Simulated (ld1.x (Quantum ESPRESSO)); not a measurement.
# A TM potential for astatine, from input to tests, part 2 of 2

Aim: build the potential from the settings below, then test how well it stands in for the atom: other configurations, scattering, ghost states and the plane-wave cutoff that it needs.

ld1.x (Quantum ESPRESSO) 7.5; PBE, scalar-relativistic. Step numbers count through all parts.

## 3. Transferability test

Contents of At.test.in:

```
 &input
   title='At', zed=85., rel=1, dft='PBE', iswitch=2,
   config='[Xe] 4f14 5d10 6s2 6p3'
 /
 &test
   file_pseudo='At.UPF', nconf=8,
   configts(1)='5d10 6s2 6p3',
   configts(2)='5d10 6s2 6p5',
   configts(3)='5d10 6s2 6p4',
   configts(4)='5d10 6s2 6p2',
   configts(5)='5d10 6s2 6p4.5',
   configts(6)='5d10 6s2 6p5.3',
   configts(7)='5d9 6s2 6p6',
   configts(8)='5d10 6s1 6p5'
 /
```

Launch:

```bash
$ ld1.x < At.test.in > At.test.out
```

At.test.out, the pseudopotential blocks, each with the warnings that came before it:

```text
     ---------------------- Testing the pseudopotential ----------------------

     At
     scalar relativistic calculation

     atomic number is 85.00   valence charge is 17.00
     dft =PBE   lsd =0 sic =0 latt =0  beta=0.20 tr2=1.0E-14
     mesh =1285 r(mesh) = 100.21809 xmin = -7.00 dx = 0.01250

     n l     nl             e AE (Ry)        e PS (Ry)    De AE-PS (Ry)
     3 2     5D   1(10.00)       -4.31089       -4.31092        0.00003
     1 0     6S   1( 2.00)       -2.73701       -2.73703        0.00001
     2 1     6P   1( 3.00)       -1.69580       -1.69577       -0.00002

     eps = 8.0E-15  iter = 13

     Etot =  -45733.715499 Ry,  -22866.857750 Ha, -622238.898457 eV
     Etotps =  -227.066698 Ry,    -113.533349 Ha,   -3089.399811 eV

     Ekin =      97.599065 Ry,      48.799532 Ha,    1327.902923 eV
     Encl =    -409.113372 Ry,    -204.556686 Ha,   -5566.270989 eV
     Ehrt =     140.492944 Ry,      70.246472 Ha,    1911.503877 eV
     Ecxc =     -61.793159 Ry,     -30.896579 Ha,    -840.738754 eV
     (Ecc =     -36.206902 Ry,     -18.103451 Ha,    -492.620001 eV)
     Epseu=       5.747824 Ry,       2.873912 Ha,      78.203132 eV

     ---------------------- End of pseudopotential test ----------------------

     BEWARE! Errors in PS-KS equations
     Warning: n=1, l=0 expected 0 nodes, found 1
     Warning: n=2, l=1 expected 0 nodes, found 1
     Warning: n=3, l=2 expected 0 nodes, found 1
     ---------------------- Testing the pseudopotential ----------------------

     At
     scalar relativistic calculation

     atomic number is 85.00   valence charge is 17.00
     dft =PBE   lsd =0 sic =0 latt =0  beta=0.20 tr2=1.0E-14
     mesh =1285 r(mesh) = 100.21809 xmin = -7.00 dx = 0.01250

     n l     nl             e AE (Ry)        e PS (Ry)    De AE-PS (Ry)
     3 2     5D   1(10.00)       -2.91229       -1.06853       -1.84375  !
     1 0     6S   1( 2.00)       -1.42396       -1.44557        0.02161  !
     2 1     6P   1( 5.00)       -0.49001       -0.50981        0.01980  !

     eps = 7.8E-15  iter = 69

     Etot =  -45735.860677 Ry,  -22867.930338 Ha, -622268.085087 eV
     Etotps =   -52.332406 Ry,     -26.166203 Ha,    -712.018657 eV
     dEtot_ae =      -2.145178 Ry
     dEtot_ps =     174.734292 Ry,   Delta E=    -176.879470 Ry

     Ekin =     -16.125504 Ry,      -8.062752 Ha,    -219.398656 eV
     Encl =       0.000000 Ry,       0.000000 Ha,       0.000000 eV
     Ehrt =       0.000000 Ry,       0.000000 Ha,       0.000000 eV
     Ecxc =     -36.206902 Ry,     -18.103451 Ha,    -492.620001 eV
     (Ecc =     -36.206902 Ry,     -18.103451 Ha,    -492.620001 eV)

     ---------------------- End of pseudopotential test ----------------------

     Warning: convergence not achieved
     ---------------------- Testing the pseudopotential ----------------------

     At
     scalar relativistic calculation

     atomic number is 85.00   valence charge is 17.00
     dft =PBE   lsd =0 sic =0 latt =0  beta=0.20 tr2=1.0E-14
     mesh =1285 r(mesh) = 100.21809 xmin = -7.00 dx = 0.01250

     n l     nl             e AE (Ry)        e PS (Ry)    De AE-PS (Ry)
     3 2     5D   1(10.00)       -3.57084       -3.46902       -0.10182  !
     1 0     6S   1( 2.00)       -2.04817       -2.01762       -0.03056  !
     2 1     6P   1( 4.00)       -1.06332       -1.03480       -0.02852  !

     eps = 2.5E-04  iter =201

     Etot =  -45735.090097 Ry,  -22867.545049 Ha, -622257.600817 eV
     Etotps =  -228.442518 Ry,    -114.221259 Ha,   -3108.118789 eV
     dEtot_ae =      -1.374598 Ry
     dEtot_ps =      -1.375820 Ry,   Delta E=       0.001221 Ry

     Ekin =      99.198966 Ry,      49.599483 Ha,    1349.670684 eV
     Encl =    -424.775658 Ry,    -212.387829 Ha,   -5779.367250 eV
     Ehrt =     152.844879 Ry,      76.422439 Ha,    2079.560513 eV
     Ecxc =     -62.750390 Ry,     -31.375195 Ha,    -853.762555 eV
     (Ecc =     -36.206902 Ry,     -18.103451 Ha,    -492.620001 eV)
     Epseu=       7.039687 Ry,       3.519843 Ha,      95.779819 eV

     ---------------------- End of pseudopotential test ----------------------

     ---------------------- Testing the pseudopotential ----------------------

     At
     scalar relativistic calculation

     atomic number is 85.00   valence charge is 17.00
     dft =PBE   lsd =0 sic =0 latt =0  beta=0.20 tr2=1.0E-14
     mesh =1285 r(mesh) = 100.21809 xmin = -7.00 dx = 0.01250

     n l     nl             e AE (Ry)        e PS (Ry)    De AE-PS (Ry)
     3 2     5D   1(10.00)       -5.11648       -5.13578        0.01930  !
     1 0     6S   1( 2.00)       -3.47531       -3.48175        0.00644  !
     2 1     6P   1( 2.00)       -2.37418       -2.37844        0.00427

     eps = 8.4E-15  iter =  9

     Etot =  -45731.684975 Ry,  -22865.842487 Ha, -622211.271761 eV
     Etotps =  -225.032393 Ry,    -112.516197 Ha,   -3061.721682 eV
     dEtot_ae =       2.030525 Ry
     dEtot_ps =       2.034305 Ry,   Delta E=      -0.003780 Ry

     Ekin =      96.767221 Ry,      48.383610 Ha,    1316.585108 eV
     Encl =    -394.744597 Ry,    -197.372298 Ha,   -5370.773848 eV
     Ehrt =     128.847231 Ry,      64.423616 Ha,    1753.055887 eV
     Ecxc =     -61.054074 Ry,     -30.527037 Ha,    -830.682994 eV
     (Ecc =     -36.206902 Ry,     -18.103451 Ha,    -492.620001 eV)
     Epseu=       5.151826 Ry,       2.575913 Ha,      70.094165 eV

     ---------------------- End of pseudopotential test ----------------------

     Warning: convergence not achieved
     ---------------------- Testing the pseudopotential ----------------------

     At
     scalar relativistic calculation

     atomic number is 85.00   valence charge is 17.00
     dft =PBE   lsd =0 sic =0 latt =0  beta=0.20 tr2=1.0E-14
     mesh =1285 r(mesh) = 100.21809 xmin = -7.00 dx = 0.01250

     n l     nl             e AE (Ry)        e PS (Ry)    De AE-PS (Ry)
     3 2     5D   1(10.00)       -3.22997       -3.17940       -0.05057  !
     1 0     6S   1( 2.00)       -1.72665       -1.72431       -0.00234
     2 1     6P   1( 4.50)       -0.76812       -0.76447       -0.00364

     eps = 2.7E-02  iter =201

     Etot =  -45735.547077 Ry,  -22867.773539 Ha, -622263.818344 eV
     Etotps =  -229.930230 Ry,    -114.965115 Ha,   -3128.360153 eV
     dEtot_ae =      -1.831578 Ry
     dEtot_ps =      -2.863532 Ry,   Delta E=       1.031954 Ry

     Ekin =      98.730081 Ry,      49.365040 Ha,    1343.291180 eV
     Encl =    -431.307239 Ry,    -215.653620 Ha,   -5868.233937 eV
     Ehrt =     158.607993 Ry,      79.303996 Ha,    2157.971675 eV
     Ecxc =     -63.102243 Ry,     -31.551122 Ha,    -858.549756 eV
     (Ecc =     -36.206902 Ry,     -18.103451 Ha,    -492.620001 eV)
     Epseu=       7.141179 Ry,       3.570589 Ha,      97.160684 eV

     ---------------------- End of pseudopotential test ----------------------

     Warning: convergence not achieved
     ---------------------- Testing the pseudopotential ----------------------

     At
     scalar relativistic calculation

     atomic number is 85.00   valence charge is 17.00
     dft =PBE   lsd =0 sic =0 latt =0  beta=0.20 tr2=1.0E-14
     mesh =1285 r(mesh) = 100.21809 xmin = -7.00 dx = 0.01250

     n l     nl             e AE (Ry)        e PS (Ry)    De AE-PS (Ry)
     3 2     5D   1(10.00)       -2.73457       -0.02390       -2.71067  !
     1 0     6S   1( 2.00)       -1.25310       -0.22565       -1.02745  !
     2 1     6P   1( 5.30)       -0.33280       -0.32400       -0.00880  !

     eps = 1.3E-04  iter =201

     Etot =  -45735.983842 Ry,  -22867.991921 Ha, -622269.760838 eV
     Etotps =   -68.314961 Ry,     -34.157481 Ha,    -929.472399 eV
     dEtot_ae =      -2.268343 Ry
     dEtot_ps =     158.751737 Ry,   Delta E=    -161.020080 Ry

     Ekin =      96.936912 Ry,      48.468456 Ha,    1318.893884 eV
     Encl =    -151.559262 Ry,     -75.779631 Ha,   -2062.068803 eV
     Ehrt =      31.280565 Ry,      15.640283 Ha,     425.593774 eV
     Ecxc =     -44.973178 Ry,     -22.486589 Ha,    -611.891254 eV
     (Ecc =     -36.206902 Ry,     -18.103451 Ha,    -492.620001 eV)

     ---------------------- End of pseudopotential test ----------------------

     ---------------------- Testing the pseudopotential ----------------------

     At
     scalar relativistic calculation

     atomic number is 85.00   valence charge is 17.00
     dft =PBE   lsd =0 sic =0 latt =0  beta=0.20 tr2=1.0E-14
     mesh =1285 r(mesh) = 100.21809 xmin = -7.00 dx = 0.01250

     n l     nl             e AE (Ry)        e PS (Ry)    De AE-PS (Ry)
     3 2     5D   1( 9.00)       -3.24909       -3.33159        0.08249  !
     1 0     6S   1( 2.00)       -1.56272       -1.57807        0.01535  !
     2 1     6P   1( 6.00)       -0.56167       -0.56946        0.00779  !

     eps = 6.2E-15  iter = 14

     Etot =  -45733.306844 Ry,  -22866.653422 Ha, -622233.338415 eV
     Etotps =  -226.633502 Ry,    -113.316751 Ha,   -3083.505881 eV
     dEtot_ae =       0.408656 Ry
     dEtot_ps =       0.433196 Ry,   Delta E=      -0.024540 Ry

     Ekin =      93.612870 Ry,      46.806435 Ha,    1273.667979 eV
     Encl =    -422.408743 Ry,    -211.204371 Ha,   -5747.163726 eV
     Ehrt =     157.494246 Ry,      78.747123 Ha,    2142.818386 eV
     Ecxc =     -62.036902 Ry,     -31.018451 Ha,    -844.055057 eV
     (Ecc =     -36.206902 Ry,     -18.103451 Ha,    -492.620001 eV)
     Epseu=       6.705027 Ry,       3.352513 Ha,      91.226538 eV

     ---------------------- End of pseudopotential test ----------------------

     Warning: convergence not achieved
     ---------------------- Testing the pseudopotential ----------------------

     At
     scalar relativistic calculation

     atomic number is 85.00   valence charge is 17.00
     dft =PBE   lsd =0 sic =0 latt =0  beta=0.20 tr2=1.0E-14
     mesh =1285 r(mesh) = 100.21809 xmin = -7.00 dx = 0.01250

     n l     nl             e AE (Ry)        e PS (Ry)    De AE-PS (Ry)
     3 2     5D   1(10.00)       -3.68825       -3.60548       -0.08277  !
     1 0     6S   1( 1.00)       -2.12156       -2.10190       -0.01966  !
     2 1     6P   1( 5.00)       -1.11603       -1.09765       -0.01838  !

     eps = 9.7E-05  iter =201

     Etot =  -45734.094983 Ry,  -22867.047492 Ha, -622244.061601 eV
     Etotps =  -227.489471 Ry,    -113.744735 Ha,   -3095.151930 eV
     dEtot_ae =      -0.379484 Ry
     dEtot_ps =      -0.422773 Ry,   Delta E=       0.043289 Ry

     Ekin =     100.068706 Ry,      50.034353 Ha,    1361.504102 eV
     Encl =    -422.167373 Ry,    -211.083687 Ha,   -5743.879724 eV
     Ehrt =     151.059213 Ry,      75.529607 Ha,    2055.265297 eV
     Ecxc =     -62.552327 Ry,     -31.276164 Ha,    -851.067770 eV
     (Ecc =     -36.206902 Ry,     -18.103451 Ha,    -492.620001 eV)
     Epseu=       6.102310 Ry,       3.051155 Ha,      83.026164 eV

     ---------------------- End of pseudopotential test ----------------------
```

5 tests gave no usable energy difference (5d10 6s2 6p5; 5d10 6s2 6p4; 5d10 6s2 6p4.5; 5d10 6s2 6p5.3; others).

Energies count from the reference configuration 5d10 6s2 6p3; the error is all-electron less pseudo.

| valence configuration | charge | ΔE all-electron (eV) | error AE − PS (meV) |
| --- | --- | --- | --- |
| 5d10 6s2 6p2 | +3 | 27.627 | -51 |
| 5d9 6s2 6p6 | 0 | 5.560 | -334 |

## 4. Scattering by logarithmic derivatives

Taken from the files of the generation run. The phase is arctan(r·u′/u) with u = r·R, unwrapped, with energies in Ry. A pole is an energy at which the radial function vanishes at the test radius. The pseudo phase is shifted by a multiple of π to meet the all-electron one at the reference energy. Levels narrower than the energy grid can be missing from the poles. The last column is the largest difference on the grid between −1 and +1 Ry.

```tsv
channel	radius (bohr)	reference (Ry)	poles AE	poles PS	window around the reference with phases within 0.05 rad (Ry)	largest difference near zero (rad)
s	1.80	-2.74	2.84	2.31	below 4.2	0.012
p	1.80	-1.70	none	-2.60	-2.3 to -1.0	0.185
d	1.80	-4.31	-3.49	-3.49	below 2.8	0.006
```

Phases (rad) along the scan:

| E (Ry) | p AE | p PS | d AE | d PS |
| --- | --- | --- | --- | --- |
| -6.00 | 1.300 | 4.387 | 1.127 | 1.126 |
| -5.48 | 1.277 | 4.361 | 0.946 | 0.945 |
| -4.96 | 1.250 | 4.329 | 0.281 | 0.280 |
| -4.44 | 1.217 | 4.289 | -1.066 | -1.067 |
| -3.92 | 1.175 | 4.235 | -1.454 | -1.454 |
| -3.40 | 1.120 | 4.156 | -1.587 | -1.587 |
| -2.88 | 1.046 | 3.957 | -1.658 | -1.658 |
| -2.36 | 0.939 | 1.021 | -1.707 | -1.707 |
| -1.84 | 0.774 | 0.777 | -1.746 | -1.747 |
| -1.32 | 0.510 | 0.524 | -1.783 | -1.784 |
| -0.80 | 0.103 | 0.184 | -1.819 | -1.821 |
| -0.28 | -0.382 | -0.219 | -1.860 | -1.862 |
| 0.24 | -0.768 | -0.582 | -1.908 | -1.911 |
| 0.76 | -1.013 | -0.846 | -1.967 | -1.973 |
| 1.28 | -1.167 | -1.023 | -2.047 | -2.056 |
| 1.80 | -1.269 | -1.145 | -2.161 | -2.177 |
| 2.32 | -1.340 | -1.231 | -2.337 | -2.365 |
| 2.84 | -1.393 | -1.295 | -2.621 | -2.674 |
| 3.36 | -1.433 | -1.344 | -3.060 | -3.142 |
| 3.88 | -1.466 | -1.382 | -3.557 | -3.637 |
| 4.40 | -1.493 | -1.414 | -3.930 | -3.988 |
| 4.92 | -1.516 | -1.440 | -4.162 | -4.201 |

## 5. Cutoff and ghost test in a Bessel basis

A separate test, outside the generator: the pseudo-atom's Hamiltonian at the reference potential is diagonalised in spherical Bessel functions j_l(qr) that vanish at 20 bohr, with q² up to the cutoff.

All-electron valence levels (Ry): 6s -2.7370, 6p -1.6958, 5d -4.3109. The lowest levels of each channel (Ry) by cutoff; the last column sums, over occupied levels, occupation times the distance from the level at 400 Ry. A positive value at high cutoff is not a bound level.

| cutoff (Ry) | s #1 | s #2 | p #1 | p #2 | d #1 | f #1 | Σ f·Δε (mRy) |
| --- | --- | --- | --- | --- | --- | --- | --- |
| 8 | -2.7230 | -1.6949 | -1.5105 | -0.5205 | -1.7224 | -0.3570 | 26469.1 |
| 15 | -4.9564 | -2.7095 | -1.6850 | -0.5605 | -2.6990 | -0.3753 | 16206.5 |
| 30 | -8.2081 | -2.7321 | -1.8376 | -0.6703 | -3.9943 | -0.3999 | 3601.5 |
| 45 | -8.4215 | -2.7357 | -2.4646 | -1.6340 | -4.2831 | -0.4108 | 466.5 |
| 70 | -8.4473 | -2.7369 | -2.6313 | -1.6799 | -4.3055 | -0.4130 | 101.7 |
| 100 | -8.4543 | -2.7370 | -2.6432 | -1.6913 | -4.3097 | -0.4130 | 25.8 |
| 120 | -8.4544 | -2.7370 | -2.6500 | -1.6948 | -4.3107 | -0.4131 | 4.8 |
| 160 | -8.4546 | -2.7370 | -2.6512 | -1.6954 | -4.3108 | -0.4131 | 1.9 |
| 180 | -8.4547 | -2.7370 | -2.6516 | -1.6956 | -4.3109 | -0.4131 | 0.8 |
| 230 | -8.4548 | -2.7370 | -2.6517 | -1.6957 | -4.3109 | -0.4131 | 0.2 |
| 400 | -8.4548 | -2.7370 | -2.6520 | -1.6958 | -4.3109 | -0.4131 | 0.0 |

The sum stays within 10 mRy from 120 Ry and within 1 mRy from 180 Ry. The sum leaves out empty levels, which can need more. Ghost test: ghost states, bound below the all-electron valence or empty levels of the same l: s at -115.0 eV, p at -36.1 eV.

## 6. Summary of results

The summary covers parts 1 to 2.

| quantity | value |
| --- | --- |
| cutoffs for 10 and 1 mRy, occupied levels | 120 Ry and 180 Ry |
| bound ghosts | s at -115.03 eV, p at -36.08 eV |
| largest test error (AE − PS) | -334 meV, for 5d9 6s2 6p6 (5 tests unsolved) |
| largest phase difference near zero energy, channels read | 0.185 rad |

**Reading.** A bound ghost (s, p) makes it unfit for use: electrons can fall into a state that the atom doesn't have. The worst unpolarised test, 5d9 6s2 6p6, is off by 334 meV on 5.6 eV; by total energies transferability rates as poor. Of the tests 5 gave no usable energy difference, which is a warning in itself. By its cutoff, 120 Ry for the looser tolerance, it is hard. Of the channels read, p scatters worst near zero energy, by up to 0.19 rad. The pseudo curves have a pole with no partner nearby in the atom's: p at -2.60 Ry. These are tests on the free atom; a crystal test is still owed.

Cost: the calculation behind this took 5.3 s of wall time on one thread of Intel Xeon 6975P-C. The machine was shared with other jobs.
